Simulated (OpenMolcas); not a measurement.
# [CH9CuN4]+ (SMILES N#[C][Cu+](<-[NH3])(<-[NH3])<-[NH3]): a chain of runs

Wanted: a series of 9 runs (ROHF/ANO-R0, CASSCF(15,8)/ANO-R1, CASPT2[IPEA 0](15,8)/ANO-R1, PC-NEVPT2(15,8)/ANO-R1, MC-PDFT[ftBLYP](15,8)/ANO-R1, SC-NEVPT2(15,8)/ANO-R1, CASPT2(15,8)/ANO-R1) of [CH9CuN4]+. 

Program for the calculation: OpenMolcas 26.06.

1 further run of the same task is left out (set aside as unsound or not needed).

## Step 1: The system as given

The species is [CH9CuN4]+ (15 atoms), meant as a doublet with charge +1. As SMILES, `N#[C][Cu+](<-[NH3])(<-[NH3])<-[NH3]`. Geometry: a GFN2-xTB relaxation, a rough one for these elements and not checked as a minimum.

Bond lengths: Cu1–N2 2.112 Å, Cu1–N6 2.134 Å, Cu1–N10 2.115 Å, Cu1–C14 1.948 Å, C14–N15 1.143 Å, N2–H3 1.015 Å, N2–H4 1.017 Å, N2–H5 1.016 Å, N6–H7 1.017 Å, N6–H8 1.018 Å, N6–H9 1.018 Å, N10–H11 1.015 Å, N10–H12 1.015 Å, N10–H13 1.017 Å. Some angles: N2–Cu1–N6 89.7°, N2–Cu1–N10 178.1°, N2–Cu1–C14 90.6°, N6–Cu1–N10 89.4°, N6–Cu1–C14 179.4°, N10–Cu1–C14 90.3°, Cu1–C14–N15 179.3°, Cu1–N2–H3 112.8°, Cu1–N2–H4 107.8°, Cu1–N2–H5 111.8°.

## Step 2: The energy at ROHF/ANO-R0 (sfX2C) (run 1)

input.xyz reads:

```xyz
15

Cu     0.003550    -0.307260     0.017370
N      2.115280    -0.295610    -0.030790
H      2.487960     0.243450    -0.806230
H      2.428730    -1.256720    -0.142770
H      2.510040     0.055210     0.836580
N      0.002890     1.826820     0.005510
H     -0.761080     2.202930     0.562380
H     -0.102610     2.180400    -0.943120
H      0.866140     2.212950     0.381380
N     -2.111660    -0.284400     0.005510
H     -2.507430     0.345630    -0.684960
H     -2.479380    -0.044510     0.921000
H     -2.429750    -1.225170    -0.213540
C     -0.005960    -2.255520     0.044670
N     -0.016730    -3.398200     0.047010
```

step1.inp reads:

```
&GATEWAY
 Coord=input.xyz
 Basis=ANO-R0
 Group=NoSym

&SEWARD

&SCF
 UHF
 Charge=1
 Spin=2
 PrOrbitals=1 2

&RASSCF
 FileOrb=$Project.UnaOrb
 Spin=2
 Nactel=1 0 0
 Inactive=35
 Ras2=1
 OutOrbitals=Canonical
 OrbListing=Nothing
```

The run is started by

```console
$ export MOLCAS_MEM=1860
$ pymolcas step1.inp > step1.log
```

Standard output, cut to the lines that bear on the results:

```text
--- Start Module: gateway ---
[...]
--- Stop Module: gateway /rc=_RC_ALL_IS_WELL_ ---
[...]
      Basis functions           49
[...]
--- Start Module: scf ---
[...]
       Convergence after  28 Iterations
[...]
::    Total SCF energy                              -1913.0535963582
[...]
      Total spin, S                                     0.5099645206
[...]
--- Stop Module: scf /rc=_RC_ALL_IS_WELL_ ---
[...]
--- Start Module: rasscf ---
[...]
      Number of active orbitals                  1
[...]
      Spin quantum number                      0.5
[...]
      Active orbitals                            1
[...]
      Number of CSFs                             1
[...]
      Number of root(s) required                 1
[...]
      Convergence after  8 iterations
[...]
      printout of CI-coefficients larger than  0.05 for root  1
      energy=   -1913.052970
      conf/sym  1     Coeff  Weight
             1  u   1.00000 1.00000
      Natural orbitals and occupation numbers for root  1
      sym 1:   1.000000
      ************************************************************************************************************************
      *                                                    Final results                                                     *
[...]
::    RASSCF root number  1 Total energy:  -1913.05297001
[...]
      Total electronic charge=   71.000000
      Total            charge=    1.000000
[...]
      Dipole Moment (debye):
      Origin of the operator (angstrom)=    0.0002   -0.5126    0.0137
                   X=  3.3008E-02               Y=  1.0160E+01               Z= -1.9986E-01           Total=  1.0162E+01
      Center of Charge (angstrom)
[...]
--- Stop Module: rasscf /rc=_RC_ALL_IS_WELL_ ---
[...]
```

Run time: 11 s. Hardware: 1 thread of Arm Neoverse V1, shared host; peak memory 0.41 GiB.

## Step 3: The vertical excitations at CASSCF(15,8)/ANO-R1 (sfX2C, RICD fitting, 8 states averaged) (run 2)

input.xyz is that of step 2.

step2.input reads:

```
&GATEWAY
  COORD = input.xyz
  BASIS = ANO-R0
  GROUP = NoSym

&SEWARD

&RASSCF
  FILEORB = $CurrDir/step1.RasOrb
  ALTER = 4
  1 19 31
  1 20 32
  1 21 34
  1 22 35
  SPIN = 2
  NACTEL = 15 0 0
  INACTIVE = 28
  RAS2 = 8
  CIROOT = 8 8 1
  ORBLISTING = Nothing
>>> COPY $Project.RunFile RUNFIL1
>>> COPY $Project.RasOrb INPORB

&GATEWAY
  COORD = input.xyz
  BASIS = ANO-R1
  GROUP = NoSym
  RICD

&SEWARD
>>> COPY $Project.RunFile RUNFIL2

&EXPBAS

&RASSCF
  FILEORB = $Project.ExpOrb
  SPIN = 2
  NACTEL = 15 0 0
  INACTIVE = 28
  RAS2 = 8
  CIROOT = 8 8 1
  ORBLISTING = Nothing
```

The run is started by

```console
$ export MOLCAS_MEM=1860
$ pymolcas step2.input > step2.log
```

Standard output, cut to the lines that bear on the results:

```text
[...]
      Basis functions           49
[...]
      Number of active orbitals                  8
[...]
      Spin quantum number                      0.5
[...]
      Active orbitals                            8
[...]
      Number of CSFs                             8
[...]
      Number of root(s) required                 8
[...]
      Convergence after 39 iterations
[...]
      printout of CI-coefficients larger than  0.05 for root  1
      energy=   -1913.044702
      conf/sym  11111111     Coeff  Weight
             1  2222222u   0.75787 0.57437
             3  22222u22  -0.21393 0.04576
             4  2222u222  -0.61405 0.37706
[...]
      Natural orbitals and occupation numbers for root  1
      sym 1:   2.000000   2.000000   2.000000   2.000000   2.000000   2.000000   2.000000   1.000000
      Natural orbitals and occupation numbers for root  2
      sym 1:   2.000000   2.000000   1.000000   2.000000   2.000000   2.000000   2.000000   2.000000
      Natural orbitals and occupation numbers for root  3
      sym 1:   2.000000   2.000000   2.000000   2.000000   2.000000   2.000000   1.000000   2.000000
[...]
::    RASSCF root number  1 Total energy:  -1913.04470198
::    RASSCF root number  2 Total energy:  -1912.98071922
[...]
      Basis functions          146
[...]
      Convergence after 17 iterations
[...]
      Natural orbitals and occupation numbers for root  5
      sym 1:   2.000000   2.000000   2.000000   1.000000   2.000000   2.000000   2.000000   2.000000
      Natural orbitals and occupation numbers for root  6
      sym 1:   1.000000   2.000000   2.000000   2.000000   2.000000   2.000000   2.000000   2.000000
      Natural orbitals and occupation numbers for root  7
      sym 1:   2.000000   1.000000   2.000000   2.000000   2.000000   2.000000   2.000000   2.000000
      Natural orbitals and occupation numbers for root  8
      sym 1:   1.000000   2.000000   2.000000   2.000000   2.000000   2.000000   2.000000   2.000000
      ************************************************************************************************************************
      *                                                    Final results                                                     *
[...]
::    RASSCF root number  5 Total energy:  -1914.10399612
::    RASSCF root number  6 Total energy:  -1913.90972676
::    RASSCF root number  7 Total energy:  -1913.90918700
::    RASSCF root number  8 Total energy:  -1913.89262451
[...]
```

Wall time 56 s (1 thread of Arm Neoverse V1, shared host); peak memory 0.41 GiB.

The roots found:

```
excited state  energy (eV)
            1        1.493
            2        1.784
            3        1.803
            4        1.868
            5        7.154
            6        7.169
            7        7.620
```

Runs 3 to 6 aren't shown in full; the table further down has their settings and results.

## Step 4: A single-point energy at CASPT2[IPEA 0](15,8)/ANO-R1 (sfX2C, RICD fitting, ipea shift 0 Eh, pt2 variant SS) (run 7)

input.xyz is that of step 3.

step7.inp reads:

```
&GATEWAY
 COORD=input.xyz
 BASIS=ANO-R1
 GROUP=NoSym
 RICD

&SEWARD

&RASSCF
 FILEORB=$CurrDir/step2.RasOrb
 SPIN=2
 NACTEL=15 0 0
 INACTIVE=28
 RAS2=8
 ORBLISTING=Nothing

&CASPT2
 IPEA=0
 IMAGINARY=0.1
```

The run is started by

```console
$ export MOLCAS_MEM=1860
$ pymolcas step7.inp > step7.log
```

Standard output, cut to the lines that bear on the results:

```text
--- Start Module: gateway ---
[...]
--- Stop Module: gateway /rc=_RC_ALL_IS_WELL_ ---
[...]
      Basis functions          146
[...]
--- Start Module: rasscf ---
[...]
      Number of active orbitals                  8
[...]
      Spin quantum number                      0.5
[...]
      Active orbitals                            8
[...]
      Number of CSFs                             8
[...]
      Number of root(s) required                 1
[...]
      Convergence after 13 iterations
[...]
      printout of CI-coefficients larger than  0.05 for root  1
      energy=   -1914.203977
      conf/sym  11111111     Coeff  Weight
             4  2222u222  -1.00000 1.00000
      Natural orbitals and occupation numbers for root  1
      sym 1:   2.000000   2.000000   2.000000   2.000000   1.000000   2.000000   2.000000   2.000000
      ************************************************************************************************************************
      *                                                    Final results                                                     *
[...]
::    RASSCF root number  1 Total energy:  -1914.20397695
[...]
      Total electronic charge=   71.000000
      Total            charge=    1.000000
[...]
      Dipole Moment (debye):
      Origin of the operator (angstrom)=    0.0002   -0.5126    0.0137
                   X=  4.9516E-02               Y=  1.1776E+01               Z= -1.8622E-01           Total=  1.1777E+01
      Center of Charge (angstrom)
[...]
--- Stop Module: rasscf /rc=_RC_ALL_IS_WELL_ ---
[...]
--- Start Module: caspt2 ---
[...]
      E2 (Variational):          -1.4200967791
      Total energy:           -1915.6240737265
[...]
      Reference weight:           0.72797
[...]
::    CASPT2 Root  1     Total energy:  -1915.62407373
[...]
--- Stop Module: caspt2 /rc=_RC_ALL_IS_WELL_ ---
[...]
```

Wall time 45 s (1 thread of Arm Neoverse V1, shared host); peak memory 0.21 GiB.

Run 8 isn't shown in full; the table further down has it.

(Part 1 of 2 ends here.)
